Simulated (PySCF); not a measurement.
# From one method to the next for ZnN (quartet)

What do other methods print for ZnN (quartet)?

Computed with PySCF 2.14.0. Level: method and basis as typed in the scripts.

5 further runs of the same task are left out: 5 that didn't finish.

## Step 1: Where the work starts

ZnN (quartet): 2 atoms, charge 0, spin multiplicity 4.

Bond lengths: Zn1–N2 1.845 Å.

## Step 2: The base run

Input file input.py:

```python
from pyscf import gto, scf

mol = gto.M(
    atom='Zn 0 0 0; N 0 0 1.845',
    basis='sto-3g',
    charge=0,
    spin=3,
    verbose=4,
)
mf = scf.UHF(mol)
mf.kernel()
mf.nuc_grad_method().kernel()
mf.dip_moment()
print('orbital energies (hartree):', [e[max(0, n-3):n+3].round(4) for e, n in zip(mf.mo_energy, mol.nelec)])
```

Launch:

```bash
> OMP_NUM_THREADS=1 python input.py
```

The log of the run:

```text
PySCF version 2.14.0

[INPUT] verbose = 4
[INPUT] num. atoms = 2
[INPUT] num. electrons = 37
[INPUT] charge = 0
[INPUT] spin (= nelec alpha-beta = 2S) = 3
[INPUT] symmetry False subgroup None
[INPUT] Mole.unit = angstrom
[INPUT] Symbol           X                Y                Z      unit          X                Y                Z       unit  Magmom
[INPUT]  1 Zn     0.000000000000   0.000000000000   0.000000000000 AA    0.000000000000   0.000000000000   0.000000000000 Bohr   0.0
[INPUT]  2 N      0.000000000000   0.000000000000   1.845000000000 AA    0.000000000000   0.000000000000   3.486544699823 Bohr   0.0

nuclear repulsion = 60.231552462439
number of shells = 11
number of NR pGTOs = 69
number of NR cGTOs = 23
basis = sto-3g
ecp = {}

******** <class 'pyscf.scf.uhf.UHF'> ********
method = UHF
initial guess = minao
damping factor = 0
level_shift factor = 0
DIIS = <class 'pyscf.scf.diis.CDIIS'>
diis_start_cycle = 1
diis_space = 8
diis_damp = 0
SCF conv_tol = 1e-09
SCF conv_tol_grad = None
SCF max_cycles = 50
direct_scf = True
direct_scf_tol = 1e-13
number electrons alpha = 20  beta = 17
Set gradient conv threshold to 3.16228e-05
init E= -1808.44924856543
[... the frontier-level lines of each cycle are left out ...]

cycle= 1 E= -1810.59204344308  delta_E= -2.14  |g|= 0.44  |ddm|= 1.76
cycle= 2 E= -1810.37618030125  delta_E= 0.216  |g|= 0.855  |ddm|= 1.42
cycle= 3 E= -1810.86360489034  delta_E= -0.487  |g|= 0.221  |ddm|= 0.932
cycle= 4 E= -1810.92311029189  delta_E= -0.0595  |g|= 0.176  |ddm|= 0.273
cycle= 5 E= -1811.01524393298  delta_E= -0.0921  |g|= 0.157  |ddm|= 0.435
cycle= 6 E= -1811.12228046698  delta_E= -0.107  |g|= 0.0529  |ddm|= 0.928
cycle= 7 E= -1811.12441142603  delta_E= -0.00213  |g|= 0.0263  |ddm|= 0.0918
cycle= 8 E= -1811.12582249328  delta_E= -0.00141  |g|= 0.0126  |ddm|= 0.073
cycle= 9 E= -1811.12629369196  delta_E= -0.000471  |g|= 0.00261  |ddm|= 0.0644
cycle= 10 E= -1811.12631431157  delta_E= -2.06e-05  |g|= 0.00113  |ddm|= 0.0117
cycle= 11 E= -1811.1263168149  delta_E= -2.5e-06  |g|= 0.000528  |ddm|= 0.00391
cycle= 12 E= -1811.12631751947  delta_E= -7.05e-07  |g|= 0.000232  |ddm|= 0.00211
cycle= 13 E= -1811.12631770124  delta_E= -1.82e-07  |g|= 7.72e-05  |ddm|= 0.00128
cycle= 14 E= -1811.12631771893  delta_E= -1.77e-08  |g|= 2.27e-05  |ddm|= 0.00037
cycle= 15 E= -1811.12631772089  delta_E= -1.96e-09  |g|= 8.31e-06  |ddm|= 0.000147
cycle= 16 E= -1811.12631772119  delta_E= -3.02e-10  |g|= 1.79e-06  |ddm|= 6.39e-05
Extra cycle  E= -1811.1263177212  delta_E= -5.91e-12  |g|= 9.42e-07  |ddm|= 5.2e-06
converged SCF energy = -1811.1263177212  <S^2> = 5.1413215  2S+1 = 4.6438439

******** <class 'pyscf.grad.uhf.Gradients'> for <class 'pyscf.scf.uhf.UHF'> ********
unit = Eh/Bohr
--------------- UHF gradients ---------------
         x                y                z
0 Zn    -0.0000000000     0.0000000000    -0.0279895710
1 N     0.0000000000    -0.0000000000     0.0279895710
----------------------------------------------
Dipole moment(X, Y, Z, Debye): -0.00000, -0.00000,  0.94019
orbital energies (hartree): [array([-0.5102, -0.5102, -0.2883,  0.2414,  0.2414,  0.4319]), array([-0.3989, -0.2042, -0.2042,  0.1288,  0.2743,  0.2743])]
```

Wall time 0.85 s (1 thread of Arm Neoverse V2, shared host); peak memory 0.11 GiB.

It gives: E(SCF) = -1811.126318 Eh, ⟨S²⟩ = 5.141, μ = 0.94 D, gradient on the second atom 0.0280 Eh/bohr.

⟨S²⟩ = 5.14 against 3.75 for a pure state: the determinant is spin-contaminated. The bond length is a typed value, not an optimised one. The quartet is typed in the script; nothing here shows that it is the ground state.

## Step 3: TDA

Edit 1 changes step after the SCF: gradient → tda; number of roots: none → 8.

input.py, as its differences from that of step 2:

```diff
@@ -1,2 +1,2 @@
-from pyscf import gto, scf
+from pyscf import gto, scf, tdscf
 
@@ -11,3 +11,6 @@
 mf.kernel()
-mf.nuc_grad_method().kernel()
+td = tdscf.TDA(mf)
+td.nstates = 8
+td.kernel()
+td.analyze()
 mf.dip_moment()
```

Launch:

```bash
> OMP_NUM_THREADS=1 python input.py
```

The log of the run:

```text
[... 36 set-up lines left out, the same as in an earlier log ...]
init E= -1808.44924856543
[... the frontier-level lines of each cycle are left out ...]

cycle= 1 E= -1810.59204344308  delta_E= -2.14  |g|= 0.44  |ddm|= 1.76
cycle= 2 E= -1810.37618030125  delta_E= 0.216  |g|= 0.855  |ddm|= 1.42
cycle= 3 E= -1810.86360489034  delta_E= -0.487  |g|= 0.221  |ddm|= 0.932
cycle= 4 E= -1810.92311029189  delta_E= -0.0595  |g|= 0.176  |ddm|= 0.273
cycle= 5 E= -1811.01524393298  delta_E= -0.0921  |g|= 0.157  |ddm|= 0.435
cycle= 6 E= -1811.12228046698  delta_E= -0.107  |g|= 0.0529  |ddm|= 0.928
cycle= 7 E= -1811.12441142603  delta_E= -0.00213  |g|= 0.0263  |ddm|= 0.0918
cycle= 8 E= -1811.12582249328  delta_E= -0.00141  |g|= 0.0126  |ddm|= 0.073
cycle= 9 E= -1811.12629369196  delta_E= -0.000471  |g|= 0.00261  |ddm|= 0.0644
cycle= 10 E= -1811.12631431157  delta_E= -2.06e-05  |g|= 0.00113  |ddm|= 0.0117
cycle= 11 E= -1811.1263168149  delta_E= -2.5e-06  |g|= 0.000528  |ddm|= 0.00391
cycle= 12 E= -1811.12631751947  delta_E= -7.05e-07  |g|= 0.000232  |ddm|= 0.00211
cycle= 13 E= -1811.12631770124  delta_E= -1.82e-07  |g|= 7.72e-05  |ddm|= 0.00128
cycle= 14 E= -1811.12631771893  delta_E= -1.77e-08  |g|= 2.27e-05  |ddm|= 0.00037
cycle= 15 E= -1811.12631772089  delta_E= -1.96e-09  |g|= 8.31e-06  |ddm|= 0.000147
cycle= 16 E= -1811.12631772119  delta_E= -3.02e-10  |g|= 1.79e-06  |ddm|= 6.39e-05
Extra cycle  E= -1811.1263177212  delta_E= -5.91e-12  |g|= 9.42e-07  |ddm|= 5.2e-06
converged SCF energy = -1811.1263177212  <S^2> = 5.1413215  2S+1 = 4.6438439

******** <class 'pyscf.tdscf.uhf.TDA'> for <class 'pyscf.scf.uhf.UHF'> ********
nstates = 8
deg_eia_thresh = 1.000e-03
wfnsym = None
conv_tol = 1e-05
eigh lindep = 1e-12
eigh level_shift = 0
eigh max_cycle = 100

Excitation energies (eV)
[0.49251362 0.49251362 2.84395773 2.84395773 4.15225814 4.15225814
 4.28316249 5.00605225]

** Excitation energies and oscillator strengths **
Excited State   1:      0.49251 eV   2517.38 nm  f=0.0002
      17b ->   18b     -0.99631
Excited State   2:      0.49251 eV   2517.38 nm  f=0.0002
      16b ->   18b     -0.99631
Excited State   3:      2.84396 eV    435.96 nm  f=0.0000
      11b ->   21b     -0.55413
      12b ->   21b     -0.54010
      13b ->   21b     -0.35934
      13b ->   22b     -0.22310
      14b ->   21b      0.22310
      14b ->   22b     -0.35934
Excited State   4:      2.84396 eV    435.96 nm  f=0.0000
      11b ->   22b     -0.55413
      12b ->   22b     -0.54010
      13b ->   21b     -0.22310
      13b ->   22b      0.35934
      14b ->   21b     -0.35934
      14b ->   22b     -0.22310
Excited State   5:      4.15226 eV    298.59 nm  f=0.0000
      16b ->   19b     -0.39727
      16b ->   20b     -0.55023
      16b ->   22b     -0.19620
      17b ->   19b     -0.55023
      17b ->   20b      0.39727
      17b ->   21b     -0.19620
Excited State   6:      4.15226 eV    298.59 nm  f=0.0000
      16b ->   19b      0.55023
      16b ->   20b     -0.39727
      16b ->   21b      0.19620
      17b ->   19b     -0.39727
      17b ->   20b     -0.55023
      17b ->   22b     -0.19620
Excited State   7:      4.28316 eV    289.47 nm  f=0.0000
      16b ->   19b      0.15665
      16b ->   20b      0.66860
      16b ->   22b      0.16247
      17b ->   19b     -0.66860
      17b ->   20b      0.15665
      17b ->   21b     -0.16247
Excited State   8:      5.00605 eV    247.67 nm  f=0.0070
      15b ->   18b      0.34959
      16b ->   19b     -0.41222
      16b ->   21b     -0.48584
      16b ->   22b     -0.13344
      17b ->   20b     -0.41222
      17b ->   21b      0.13344
      17b ->   22b     -0.48584

** Transition electric dipole moments (AU) **
state          X           Y           Z        Dip. S.      Osc.
  1         0.0043      0.1151      0.0000      0.0133      0.0002
  2         0.1151     -0.0043     -0.0000      0.0133      0.0002
  3        -0.0223      0.0053      0.0000      0.0005      0.0000
  4        -0.0053     -0.0223      0.0000      0.0005      0.0000
  5         0.0000     -0.0000     -0.0000      0.0000      0.0000
  6        -0.0000     -0.0000     -0.0000      0.0000      0.0000
  7        -0.0000      0.0000      0.0000      0.0000      0.0000
  8         0.0000     -0.0000     -0.2385      0.0569      0.0070

** Transition velocity dipole moments (imaginary part, AU) **
state          X           Y           Z        Dip. S.      Osc.
  1        -0.0023     -0.0627     -0.0000      0.0039      0.1452
  2        -0.0627      0.0023      0.0000      0.0039      0.1452
  3        -0.0071      0.0017      0.0000      0.0001      0.0003
  4        -0.0017     -0.0071     -0.0000      0.0001      0.0003
  5         0.0000      0.0000      0.0000      0.0000      0.0000
  6         0.0000     -0.0000      0.0000      0.0000      0.0000
  7        -0.0000      0.0000      0.0000      0.0000      0.0000
  8         0.0000     -0.0000      0.4340      0.1884      0.6826

** Transition magnetic dipole moments (imaginary part, AU) **
state          X           Y           Z
  1         0.3678     -0.0136      0.0000
  2        -0.0136     -0.3678      0.0000
  3         0.1053      0.4456     -0.0000
  4        -0.4456      0.1053      0.0000
  5        -0.0000      0.0000      0.0000
  6        -0.0000      0.0000      0.0000
  7        -0.0000      0.0000     -0.0000
  8         0.0000      0.0000      0.0000
Dipole moment(X, Y, Z, Debye): -0.00000, -0.00000,  0.94019
orbital energies (hartree): [array([-0.5102, -0.5102, -0.2883,  0.2414,  0.2414,  0.4319]), array([-0.3989, -0.2042, -0.2042,  0.1288,  0.2743,  0.2743])]
```

It took 0.68 s on 1 thread of Arm Neoverse V2, shared host; peak memory 0.13 GiB.

Result: E(SCF) = -1811.126318 Eh (no change), ⟨S²⟩ = 5.141, μ = 0.94 D, excitations 0.49, 0.49, 2.84, 2.84, 4.15 eV.

Spectrum from the printed roots.

excitation energy (eV) (relative intensity): 0.49 (6), 5.01 (100)

## Step 4: SCF alone

Edit 2 changes step after the SCF: gradient → none.

input.py, as its differences from that of step 2:

```diff
@@ -11,3 +11,2 @@
 mf.kernel()
-mf.nuc_grad_method().kernel()
 mf.dip_moment()
```

Launch:

```bash
> OMP_NUM_THREADS=1 python input.py
```

The log of the run:

```text
[... 36 set-up lines left out, the same as in an earlier log ...]
init E= -1808.44924856543
[... the frontier-level lines of each cycle are left out ...]

cycle= 1 E= -1810.59204344308  delta_E= -2.14  |g|= 0.44  |ddm|= 1.76
cycle= 2 E= -1810.37618030125  delta_E= 0.216  |g|= 0.855  |ddm|= 1.42
cycle= 3 E= -1810.86360489034  delta_E= -0.487  |g|= 0.221  |ddm|= 0.932
cycle= 4 E= -1810.92311029189  delta_E= -0.0595  |g|= 0.176  |ddm|= 0.273
cycle= 5 E= -1811.01524393298  delta_E= -0.0921  |g|= 0.157  |ddm|= 0.435
cycle= 6 E= -1811.12228046698  delta_E= -0.107  |g|= 0.0529  |ddm|= 0.928
cycle= 7 E= -1811.12441142603  delta_E= -0.00213  |g|= 0.0263  |ddm|= 0.0918
cycle= 8 E= -1811.12582249328  delta_E= -0.00141  |g|= 0.0126  |ddm|= 0.073
cycle= 9 E= -1811.12629369196  delta_E= -0.000471  |g|= 0.00261  |ddm|= 0.0644
cycle= 10 E= -1811.12631431157  delta_E= -2.06e-05  |g|= 0.00113  |ddm|= 0.0117
cycle= 11 E= -1811.1263168149  delta_E= -2.5e-06  |g|= 0.000528  |ddm|= 0.00391
cycle= 12 E= -1811.12631751947  delta_E= -7.05e-07  |g|= 0.000232  |ddm|= 0.00211
cycle= 13 E= -1811.12631770124  delta_E= -1.82e-07  |g|= 7.72e-05  |ddm|= 0.00128
cycle= 14 E= -1811.12631771893  delta_E= -1.77e-08  |g|= 2.27e-05  |ddm|= 0.00037
cycle= 15 E= -1811.12631772089  delta_E= -1.96e-09  |g|= 8.31e-06  |ddm|= 0.000147
cycle= 16 E= -1811.12631772119  delta_E= -3.02e-10  |g|= 1.79e-06  |ddm|= 6.39e-05
Extra cycle  E= -1811.1263177212  delta_E= -5.91e-12  |g|= 9.42e-07  |ddm|= 5.2e-06
converged SCF energy = -1811.1263177212  <S^2> = 5.1413215  2S+1 = 4.6438439
Dipole moment(X, Y, Z, Debye): -0.00000, -0.00000,  0.94019
orbital energies (hartree): [array([-0.5102, -0.5102, -0.2883,  0.2414,  0.2414,  0.4319]), array([-0.3989, -0.2042, -0.2042,  0.1288,  0.2743,  0.2743])]
```

Run time: 0.54 s. Hardware: 1 thread of Arm Neoverse V2, shared host.

Result: E(SCF) = -1811.126318 Eh (no change), ⟨S²⟩ = 5.141, μ = 0.94 D.

## Step 5: CCSD(T)

Edit 3 changes step after the SCF: gradient → ccsd(t); frozen orbitals: none → 6.

input.py, as its differences from that of step 2:

```diff
@@ -1,2 +1,2 @@
-from pyscf import gto, scf
+from pyscf import gto, scf, cc
 
@@ -11,3 +11,5 @@
 mf.kernel()
-mf.nuc_grad_method().kernel()
+mycc = cc.CCSD(mf, frozen=6)
+mycc.kernel()
+mycc.ccsd_t()
 mf.dip_moment()
```

Launch:

```bash
> OMP_NUM_THREADS=1 python input.py
```

The log of the run:

```text
[... 36 set-up lines left out, the same as in an earlier log ...]
init E= -1808.44924856543
[... the frontier-level lines of each cycle are left out ...]

cycle= 1 E= -1810.59204344308  delta_E= -2.14  |g|= 0.44  |ddm|= 1.76
cycle= 2 E= -1810.37618030125  delta_E= 0.216  |g|= 0.855  |ddm|= 1.42
cycle= 3 E= -1810.86360489034  delta_E= -0.487  |g|= 0.221  |ddm|= 0.932
cycle= 4 E= -1810.92311029189  delta_E= -0.0595  |g|= 0.176  |ddm|= 0.273
cycle= 5 E= -1811.01524393298  delta_E= -0.0921  |g|= 0.157  |ddm|= 0.435
cycle= 6 E= -1811.12228046698  delta_E= -0.107  |g|= 0.0529  |ddm|= 0.928
cycle= 7 E= -1811.12441142603  delta_E= -0.00213  |g|= 0.0263  |ddm|= 0.0918
cycle= 8 E= -1811.12582249328  delta_E= -0.00141  |g|= 0.0126  |ddm|= 0.073
cycle= 9 E= -1811.12629369196  delta_E= -0.000471  |g|= 0.00261  |ddm|= 0.0644
cycle= 10 E= -1811.12631431157  delta_E= -2.06e-05  |g|= 0.00113  |ddm|= 0.0117
cycle= 11 E= -1811.1263168149  delta_E= -2.5e-06  |g|= 0.000528  |ddm|= 0.00391
cycle= 12 E= -1811.12631751947  delta_E= -7.05e-07  |g|= 0.000232  |ddm|= 0.00211
cycle= 13 E= -1811.12631770124  delta_E= -1.82e-07  |g|= 7.72e-05  |ddm|= 0.00128
cycle= 14 E= -1811.12631771893  delta_E= -1.77e-08  |g|= 2.27e-05  |ddm|= 0.00037
cycle= 15 E= -1811.12631772089  delta_E= -1.96e-09  |g|= 8.31e-06  |ddm|= 0.000147
cycle= 16 E= -1811.12631772119  delta_E= -3.02e-10  |g|= 1.79e-06  |ddm|= 6.39e-05
Extra cycle  E= -1811.1263177212  delta_E= -5.91e-12  |g|= 9.42e-07  |ddm|= 5.2e-06
converged SCF energy = -1811.1263177212  <S^2> = 5.1413215  2S+1 = 4.6438439

******** <class 'pyscf.cc.uccsd.UCCSD'> ********
CC2 = 0
CCSD nocc = (np.int64(14), np.int64(11)), nmo = (17, 17)
frozen orbitals 6
max_cycle = 50
direct = 0
conv_tol = 1e-07
conv_tol_normt = 1e-06
diis_space = 6
diis_start_cycle = 0
diis_start_energy_diff = 1e+09
Init t2, MP2 energy = -0.0461347070536488
Init E_corr(UCCSD) = -0.0461347070551046
cycle = 1  E_corr(UCCSD) = -0.0563828237617286  dE = -0.0102481167  norm(t1,t2) = 0.110949
cycle = 2  E_corr(UCCSD) = -0.0658889188974059  dE = -0.00950609514  norm(t1,t2) = 0.0788352
cycle = 3  E_corr(UCCSD) = -0.0906652615615059  dE = -0.0247763427  norm(t1,t2) = 0.0671639
cycle = 4  E_corr(UCCSD) = -0.0973356435637834  dE = -0.006670382  norm(t1,t2) = 0.0401277
cycle = 5  E_corr(UCCSD) = -0.110988032074783  dE = -0.0136523885  norm(t1,t2) = 0.0310144
cycle = 6  E_corr(UCCSD) = -0.118107452139232  dE = -0.00711942006  norm(t1,t2) = 0.0191341
cycle = 7  E_corr(UCCSD) = -0.121856553283721  dE = -0.00374910114  norm(t1,t2) = 0.0132608
cycle = 8  E_corr(UCCSD) = -0.124588966394251  dE = -0.00273241311  norm(t1,t2) = 0.00988213
cycle = 9  E_corr(UCCSD) = -0.126069480299658  dE = -0.00148051391  norm(t1,t2) = 0.00745262
cycle = 10  E_corr(UCCSD) = -0.127081174642763  dE = -0.00101169434  norm(t1,t2) = 0.00535172
[... 17 lines of further cycles left out ...]
cycle = 28  E_corr(UCCSD) = -0.129910042561659  dE = 1.23205194e-06  norm(t1,t2) = 1.13389e-05
cycle = 29  E_corr(UCCSD) = -0.129908409402408  dE = 1.63315925e-06  norm(t1,t2) = 8.92459e-06
cycle = 30  E_corr(UCCSD) = -0.129906821009567  dE = 1.58839284e-06  norm(t1,t2) = 6.62615e-06
cycle = 31  E_corr(UCCSD) = -0.129905949144171  dE = 8.71865396e-07  norm(t1,t2) = 4.73201e-06
cycle = 32  E_corr(UCCSD) = -0.129905490755481  dE = 4.58388689e-07  norm(t1,t2) = 3.54722e-06
cycle = 33  E_corr(UCCSD) = -0.129905220025827  dE = 2.70729654e-07  norm(t1,t2) = 2.7388e-06
cycle = 34  E_corr(UCCSD) = -0.129904989028619  dE = 2.30997209e-07  norm(t1,t2) = 2.13105e-06
cycle = 35  E_corr(UCCSD) = -0.129904839985308  dE = 1.49043311e-07  norm(t1,t2) = 1.57999e-06
cycle = 36  E_corr(UCCSD) = -0.12990475819274  dE = 8.17925684e-08  norm(t1,t2) = 1.09377e-06
cycle = 37  E_corr(UCCSD) = -0.129904699786802  dE = 5.84059372e-08  norm(t1,t2) = 9.04498e-07
UCCSD converged
E(UCCSD) = -1811.256222420986  E_corr = -0.1299046997868023
UCCSD(T) correction = -0.00454549840392059
Dipole moment(X, Y, Z, Debye): -0.00000, -0.00000,  0.94019
orbital energies (hartree): [array([-0.5102, -0.5102, -0.2883,  0.2414,  0.2414,  0.4319]), array([-0.3989, -0.2042, -0.2042,  0.1288,  0.2743,  0.2743])]
```

It took 1.2 s on 1 thread of Arm Neoverse V2, shared host.

Outcome: E(SCF) = -1811.126318 Eh (no change), E(CCSD) − E(SCF) = -0.12990 Eh, (T) = -0.00455 Eh, ⟨S²⟩ = 5.141, μ = 0.94 D (of the SCF density).

## Step 6: MP2

Edit 4 changes step after the SCF: gradient → mp2; frozen orbitals: none → 6.

input.py, as its differences from that of step 2:

```diff
@@ -1,2 +1,2 @@
-from pyscf import gto, scf
+from pyscf import gto, scf, mp
 
@@ -11,3 +11,3 @@
 mf.kernel()
-mf.nuc_grad_method().kernel()
+mp.MP2(mf, frozen=6).kernel()
 mf.dip_moment()
```

Launch:

```bash
> OMP_NUM_THREADS=1 python input.py
```

The log of the run:

```text
[... 36 set-up lines left out, the same as in an earlier log ...]
init E= -1808.44924856543
[... the frontier-level lines of each cycle are left out ...]

cycle= 1 E= -1810.59204344308  delta_E= -2.14  |g|= 0.44  |ddm|= 1.76
cycle= 2 E= -1810.37618030125  delta_E= 0.216  |g|= 0.855  |ddm|= 1.42
cycle= 3 E= -1810.86360489034  delta_E= -0.487  |g|= 0.221  |ddm|= 0.932
cycle= 4 E= -1810.92311029189  delta_E= -0.0595  |g|= 0.176  |ddm|= 0.273
cycle= 5 E= -1811.01524393298  delta_E= -0.0921  |g|= 0.157  |ddm|= 0.435
cycle= 6 E= -1811.12228046698  delta_E= -0.107  |g|= 0.0529  |ddm|= 0.928
cycle= 7 E= -1811.12441142603  delta_E= -0.00213  |g|= 0.0263  |ddm|= 0.0918
cycle= 8 E= -1811.12582249328  delta_E= -0.00141  |g|= 0.0126  |ddm|= 0.073
cycle= 9 E= -1811.12629369196  delta_E= -0.000471  |g|= 0.00261  |ddm|= 0.0644
cycle= 10 E= -1811.12631431157  delta_E= -2.06e-05  |g|= 0.00113  |ddm|= 0.0117
cycle= 11 E= -1811.1263168149  delta_E= -2.5e-06  |g|= 0.000528  |ddm|= 0.00391
cycle= 12 E= -1811.12631751947  delta_E= -7.05e-07  |g|= 0.000232  |ddm|= 0.00211
cycle= 13 E= -1811.12631770124  delta_E= -1.82e-07  |g|= 7.72e-05  |ddm|= 0.00128
cycle= 14 E= -1811.12631771893  delta_E= -1.77e-08  |g|= 2.27e-05  |ddm|= 0.00037
cycle= 15 E= -1811.12631772089  delta_E= -1.96e-09  |g|= 8.31e-06  |ddm|= 0.000147
cycle= 16 E= -1811.12631772119  delta_E= -3.02e-10  |g|= 1.79e-06  |ddm|= 6.39e-05
Extra cycle  E= -1811.1263177212  delta_E= -5.91e-12  |g|= 9.42e-07  |ddm|= 5.2e-06
converged SCF energy = -1811.1263177212  <S^2> = 5.1413215  2S+1 = 4.6438439

******** <class 'pyscf.mp.ump2.UMP2'> ********
nocc = (np.int64(14), np.int64(11)), nmo = (17, 17)
frozen orbitals 6
E(UMP2) = -1811.17245243513  E_corr = -0.0461347139288003
E(SCS-UMP2) = -1811.16531695088  E_corr = -0.03899922968568
E_corr(same-spin) = -0.018879723494862
E_corr(oppo-spin) = -0.0272549904339383
Dipole moment(X, Y, Z, Debye): -0.00000, -0.00000,  0.94019
orbital energies (hartree): [array([-0.5102, -0.5102, -0.2883,  0.2414,  0.2414,  0.4319]), array([-0.3989, -0.2042, -0.2042,  0.1288,  0.2743,  0.2743])]
```

It took 0.65 s on 1 thread of Arm Neoverse V2, shared host.

Outcome: E(SCF) = -1811.126318 Eh (no change), E(MP2) − E(SCF) = -0.04613 Eh, ⟨S²⟩ = 5.141, μ = 0.94 D (of the SCF density).

(Continued in part 2 of 2.)
